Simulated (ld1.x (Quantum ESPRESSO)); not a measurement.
**Niobium: generating and testing an RRKJ potential**

Task: generate the file, and judge it by its errors in other configurations, its logarithmic derivatives, its ghosts and its cutoff.

The numbers are computed with ld1.x (Quantum ESPRESSO) 7.5 (PBE, scalar-relativistic, spin-unpolarised reference atom).

## 1. The atom and the settings

The settings as typed:

* element: niobium (Nb, Z = 41)
* type: norm-conserving RRKJ (Kleinman–Bylander form)
* frozen core: [Ar] 3d10
* valence charge: 13
* reference configuration: 4s2 4p6 4d4.5 5s0.5 5p0
* partial waves: 4s (bound): rc 1.35 bohr; 4d (bound): rc 2.55 bohr; 4p (bound): rc 1.60 bohr
* occupied shells without a wave: 5s
* local potential: the p channel
* core correction: not asked for

## 2. The generation run

File Nb.in:

```
 &input
   title='Nb', zed=41., rel=1, dft='PBE', iswitch=3,
   config='[Kr] 4d4.5 5s0.5 5p0',
   nld=3, rlderiv=2.75, eminld=-6.0, emaxld=5.0, deld=0.02
 /
 &inputp
   pseudotype=2, tm=.false., rho0=0.001, lloc=1,
   nlcc=.false.,
   file_pseudopw='Nb.UPF', file_wfcaegen='ae.wfc', file_wfcncgen='nc.wfc', file_beta='beta', file_chi='chi'
 /
3
4S  1  0   2.00   0.00  1.35  1.35  0.0
4D  3  2   4.50   0.00  2.55  2.55  0.0
4P  2  1   6.00   0.00  1.60  1.60  0.0
 &test
   configts(1)='4s2 4p6 4d4.5 5s0.5 5p0'
 /
```

Run with:

```
ld1.x < Nb.in > Nb.out
```

The output, Nb.out (without the banner and most projector matrices):

```text
     Program LD1 v.7.5
     --------------------------- All-electron run ----------------------------

     Nb
     scalar relativistic calculation

     atomic number is 41.00
     dft =PBE   lsd =0 sic =0 latt =0  beta=0.20 tr2=1.0E-14
     Exchange-correlation= PBE
                           (   1   4   3   4   0   0   0)
     mesh =1227 r(mesh) = 100.62774 a.u. xmin = -7.00 dx = 0.01250
     1 Ry =  13.60569312 eV, c = 137.03599908

     n l     nl                  e(Ry)          e(Ha)          e(eV)
     1 0     1S 1( 2.00)     -1382.3350      -691.1675    -18807.6255
     2 0     2S 1( 2.00)      -193.2870       -96.6435     -2629.8034
     2 1     2P 1( 6.00)      -172.5777       -86.2889     -2348.0393
     3 0     3S 1( 2.00)       -32.1867       -16.0934      -437.9226
     3 1     3P 1( 6.00)       -25.4166       -12.7083      -345.8109
     4 0     4S 1( 2.00)        -4.2195        -2.1098       -57.4097
     4 1     4P 1( 6.00)        -2.4689        -1.2345       -33.5911
     3 2     3D 1(10.00)       -14.3509        -7.1755      -195.2546
     4 2     4D 1( 4.50)        -0.1773        -0.0887        -2.4129
     5 0     5S 1( 0.50)        -0.2716        -0.1358        -3.6957
     5 1     5P 1( 0.00)        -0.0719        -0.0360        -0.9786

     final scf error:  5.7E-15 reached in  35 iterations

     Etot =   -7639.188137 Ry,   -3819.594068 Ha, -103936.449496 eV

     Ekin =    7865.543464 Ry,    3932.771732 Ha,  107016.170611 eV
     Encl =  -18407.168810 Ry,   -9203.584405 Ha, -250442.290097 eV
     Eh   =    3139.867873 Ry,    1569.933936 Ha,   42720.078726 eV
     Exc  =    -237.430663 Ry,    -118.715331 Ha,   -3230.408737 eV

     normalization and overlap integrals

     s(1S/1S) =  1.000000  <r> =   0.0361  <r2> =    0.0018  r(max) =   0.0235
     s(2S/2S) =  1.000000  <r> =   0.1580  <r2> =    0.0294  r(max) =   0.1335
     s(2P/2P) =  1.000000  <r> =   0.1377  <r2> =    0.0232  r(max) =   0.1066
     s(3S/3S) =  1.000000  <r> =   0.4432  <r2> =    0.2251  r(max) =   0.3961
     s(3P/3P) =  1.000000  <r> =   0.4458  <r2> =    0.2314  r(max) =   0.3912
     s(4S/4S) =  1.000000  <r> =   1.1607  <r2> =    1.5292  r(max) =   1.0371
     s(4P/4P) =  1.000000  <r> =   1.3069  <r2> =    1.9643  r(max) =   1.1179
     s(3D/3D) =  1.000000  <r> =   0.4330  <r2> =    0.2261  r(max) =   0.3325
     s(4D/4D) =  1.000000  <r> =   2.3141  <r2> =    6.9651  r(max) =   1.5090
     s(5S/5S) =  1.000000  <r> =   3.8132  <r2> =   16.7881  r(max) =   3.1156
     s(5P/5P) =  1.000000  <r> =   5.7394  <r2> =   39.0259  r(max) =   4.4213

     ------------------------ End of All-electron run ------------------------

     --------------------- Generating NC pseudopotential ---------------------

      Generating local pot.: lloc=1, matching radius rcloc =   1.6000

      Wfc   4S  rcut= 1.365  Estimated cut-off energy=       26.76 Ry
      Using 4 Bessel functions for this wfc, rho(0) = 0.001
      This function has    0 nodes for 0 < r <    1.365

      Wfc   4D  rcut= 2.551  Estimated cut-off energy=       35.90 Ry
      This function has    0 nodes for 0 < r <    2.551

       Warning: n=2, l=0 expected 1 nodes, found 2
       Setting wfc to zero for this iteration
       (This warning will only be printed once per wavefunction)

     ------------------- End of pseudopotential generation -------------------

     [... the all-electron block is printed once more ...]


     Computing logarithmic derivative in   2.76682

       Warning: n=3, l=2 expected 0 nodes, found 1
       Setting wfc to zero for this iteration
       (This warning will only be printed once per wavefunction)

       Warning: n=1, l=0 expected 0 nodes, found 1
       Setting wfc to zero for this iteration
       (This warning will only be printed once per wavefunction)

       Warning: n=2, l=1 expected 0 nodes, found 1
       Setting wfc to zero for this iteration
       (This warning will only be printed once per wavefunction)

     Message from routine run_pseudo:
     Warning: convergence not achieved

     [... 2 repeated lines left out ...]
       (This warning will only be printed once per wavefunction)

     Computing logarithmic derivative in   2.76682
     Computing the partial wave expansion
     R is outside the sphere for l=    0 j= 0.00
       no projector for channel:   1
     R is outside the sphere for l=    2 j= 0.00

     ---------------------- Testing the pseudopotential ----------------------

     Nb
     scalar relativistic calculation

     atomic number is 41.00   valence charge is 13.00
     dft =PBE   lsd =0 sic =0 latt =0  beta=0.20 tr2=1.0E-14
     mesh =1227 r(mesh) = 100.62774 xmin = -7.00 dx = 0.01250

     n l     nl             e AE (Ry)        e PS (Ry)    De AE-PS (Ry)
     1 0     4S   1( 2.00)       -4.21954       -8.39138        4.17184  !
     2 1     4P   1( 6.00)       -2.46890       -6.55625        4.08735  !
     3 2     4D   1( 4.50)       -0.17735       -0.00021       -0.17714  !
     2 0     5S   1( 0.50)       -0.27163       -0.09993       -0.17170  !
     3 1     5P   1( 0.00)       -0.07193       -0.07193        0.00000

     eps = 1.0E-12  iter =201

     Etot =   -7639.188137 Ry,   -3819.594068 Ha, -103936.449496 eV
     Etotps =  -100.703404 Ry,     -50.351702 Ha,   -1370.139618 eV

     Ekin =      26.854895 Ry,      13.427448 Ha,     365.379465 eV
     Encl =    -165.441681 Ry,     -82.720840 Ha,   -2250.948739 eV
     Ehrt =      47.365841 Ry,      23.682921 Ha,     644.445099 eV
     Ecxc =      -9.585874 Ry,      -4.792937 Ha,    -130.422465 eV
     Epseu=       0.103414 Ry,       0.051707 Ha,       1.407023 eV

     ---------------------- End of pseudopotential test ----------------------
```

Wall time 7.5 s (1 thread, shared host). (Generation and the later configuration tests together.)

Partial waves on a coarse radial grid (AE all-electron, PS pseudo):

```csv
r (bohr),4p AE,4p PS,4s AE,4s PS
0.128,0.1957,0.0267,0.3283,0.0169
0.255,-0.4118,0.1039,-0.4120,0.0719
0.382,-0.4607,0.2248,-0.5254,0.1928
0.510,-0.1113,0.3799,-0.0882,0.3868
0.638,0.3093,0.5522,0.4270,0.6265
0.765,0.6442,0.7189,0.8037,0.8559
0.893,0.8611,0.8587,1.0114,1.0198
1.020,0.9668,0.9479,1.0761,1.0815
1.148,0.9891,0.9774,1.0440,1.0483
1.275,0.9546,0.9511,0.9558,0.9564
1.402,0.8864,0.8860,0.8415,0.8415
1.530,0.8004,0.8004,0.7198,0.7198
1.658,0.7086,0.7086,0.6033,0.6033
1.785,0.6188,0.6188,0.4987,0.4987
1.912,0.5346,0.5346,0.4076,0.4076
2.040,0.4574,0.4574,0.3296,0.3296
2.168,0.3887,0.3887,0.2647,0.2647
2.295,0.3292,0.3292,0.2117,0.2117
2.422,0.2775,0.2775,0.1686,0.1686
2.550,0.2329,0.2329,0.1335,0.1335
2.678,0.1949,0.1949,0.1054,0.1054
2.805,0.1630,0.1630,0.0832,0.0832
2.932,0.1360,0.1360,0.0654,0.0654
3.060,0.1132,0.1132,0.0513,0.0513
3.188,0.0940,0.0940,0.0402,0.0402
3.315,0.0781,0.0781,0.0315,0.0315
```

(Continued in part 2 of 2.)
